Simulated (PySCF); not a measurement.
# One shape, several levels: singlet [C3HF4]+

Wanted: a comparison of 3 runs (M06-2X/def2-SVP, wB97X/def2-SVP, CCSD(T)/def2-SVP) of singlet [C3HF4]+. 

The results are computed with PySCF 2.14.0.

4 further runs of the same task are left out: 2 that didn't finish, 2 set aside as unsound or not needed.

### Step 1. The molecule

The species is [C3HF4]+ (8 atoms), meant as a singlet with charge +1. SMILES of the parent species: `F/[C]=C(\F)C(F)F`. Geometry: relaxed at PBE0-D4/def2-TZVP. This is one conformer, not always the lowest. That shape belongs to the parent species and isn't relaxed for this state.

Bond lengths: F1–C2 1.290 Å, C2–C3 1.314 Å, C3–F4 1.340 Å, C3–C5 1.492 Å, C5–F6 1.356 Å, C5–F7 1.347 Å, C5–H8 1.096 Å. Angles: F1–C2–C3 130.9°, C2–C3–F4 122.4°, C2–C3–C5 124.1°, F4–C3–C5 113.5°, C3–C5–F6 109.9°, C3–C5–F7 110.0°, F6–C5–F7 108.2°, C3–C5–H8 111.9°, F6–C5–H8 107.5°, F7–C5–H8 109.2°.

### Step 2. A single-point energy at M06-2X/def2-SVP (run 1)

run.py

```python
from pyscf import gto, dft

molecule = gto.M(
    atom=[
    ('F', (2.201500, -1.378500, 0.916200)),
    ('C', (1.400300, -0.444800, 0.528700)),
    ('C', (0.167200, -0.501600, 0.077100)),
    ('F', (-0.496400, -1.658700, -0.054400)),
    ('C', (-0.623300, 0.690300, -0.348600)),
    ('F', (-1.688700, 0.856000, 0.472900)),
    ('F', (0.139200, 1.798400, -0.278500)),
    ('H', (-1.007500, 0.581700, -1.369200)),
],
    max_memory=1860,
    charge=1,
    verbose=3,
    basis='def2-svp',
)

mf = dft.RKS(molecule)
mf.xc = 'm06-2x'
mf.grids.level = 5
mf.conv_tol = 1e-10
mf.kernel()
if not mf.converged:
    mf = mf.newton().run(mf.mo_coeff, mf.mo_occ)

energy = mf.e_tot
print(f'total energy: {energy:.8f} hartree')
```

Command:

```console
$ OMP_NUM_THREADS=1 python run.py
```

The log of the run:

```text
converged SCF energy = -513.149105417802
total energy: -513.14910542 hartree
```

It took 55 s on 1 thread of Intel Xeon Platinum 8488C (Sapphire Rapids), shared host; peak memory 0.56 GiB.

### Step 3. A single-point energy at wB97X/def2-SVP (run 2)

calc.py

```python
from pyscf import gto, dft

mol = gto.M(
    atom='''
F      4.160232    -2.604987     1.731367
C      2.646183    -0.840550     0.999098
C      0.315962    -0.947887     0.145698
F     -0.938060    -3.134489    -0.102801
C     -1.177866     1.304478    -0.658759
F     -3.191181     1.617606     0.893651
F      0.263050     3.398483    -0.526289
H     -1.903899     1.099254    -2.587413
''',
    basis='def2-svp',
    verbose=3,
    charge=1,
    max_memory=1860,
    unit='bohr',
)

myscf = dft.RKS(mol, xc='wb97x')
myscf.grids.level = 5
myscf.conv_tol = 1e-10
myscf.kernel()
if not myscf.converged:
    myscf = myscf.newton().run(myscf.mo_coeff, myscf.mo_occ)

e_final = myscf.e_tot
print('E(%s) = %.9f' % ('WB97X', e_final))
```

Command:

```console
$ OMP_NUM_THREADS=1 python calc.py
```

The log of the run:

```text
converged SCF energy = -513.217657285973
E(WB97X) = -513.217657286
```

Run time: 47 s. Hardware: 1 thread of Intel Xeon Platinum 8488C (Sapphire Rapids), shared host; peak memory 0.55 GiB.

### Step 4. A single-point energy at CCSD(T)/def2-SVP (run 3)

calc.py

```python
from pyscf import gto, cc

mol = gto.M(
    atom='''
F      2.201500    -1.378500     0.916200
C      1.400300    -0.444800     0.528700
C      0.167200    -0.501600     0.077100
F     -0.496400    -1.658700    -0.054400
C     -0.623300     0.690300    -0.348600
F     -1.688700     0.856000     0.472900
F      0.139200     1.798400    -0.278500
H     -1.007500     0.581700    -1.369200
''',
    charge=1,
    basis='def2-svp',
    max_memory=1860,
    verbose=4,
)

mf = mol.RHF()
mf.conv_tol = 1e-10
mf.kernel()
if not mf.converged:
    mf = mf.newton().run(mf.mo_coeff, mf.mo_occ)

mycc = cc.CCSD(mf, frozen=7)
mycc.kernel()
e_t = mycc.ccsd_t()
energy = mycc.e_tot + e_t
print('E = %.10f Eh' % energy)
```

Command:

```console
$ OMP_NUM_THREADS=1 python calc.py
```

The log of the run:

```text
PySCF version 2.14.0

[... 78 lines left out ...]
converged SCF energy = -510.97198137203
[... 12 lines left out ...]
Init t2, MP2 energy = -512.073543598452  E_corr(MP2) -1.10156222642204
[... 34 lines left out ...]
CCSD converged
[... 2 lines left out ...]
E = -512.1368110926 Eh
```

Wall time 2.4 min (1 thread of Intel Xeon Platinum 8488C (Sapphire Rapids), shared host); peak memory 0.87 GiB.

### Step 5. All runs side by side

```csv
run,level,integration grid,frozen core orbitals,energy (Eh),HOMO energy (eV),LUMO energy (eV),HOMO–LUMO gap (eV),wall time
1,M06-2X/def2-SVP,5,–,-513.149105,-17.70,-12.87,4.82,55 s
2,wB97X/def2-SVP,5,–,-513.217657,-18.48,-11.48,7.00,47 s
3,CCSD(T)/def2-SVP,–,7,-512.136811,-20.05,-9.65,10.40,2.4 min
```

### Step 6. What came out

| quantity | value |
| --- | --- |
| run 3: total energy | -512.13681 Eh |
| run 3: HOMO energy (Hartree–Fock orbitals) | -20.05 eV |
| run 3: LUMO energy (Hartree–Fock orbitals) | -9.65 eV |
| run 3: HOMO–LUMO gap (Hartree–Fock orbitals) | 10.40 eV |
| run 3: correlation energy (7 core orbitals frozen) | -1164.8 mEh |
| run 3: (T) correction | -32.80 mEh |
| run 3: T1 diagnostic | 0.024 |

What this shows: Totals of different functionals can't be ranked against each other. All runs together took 4.1 min, the longest 2.4 min.
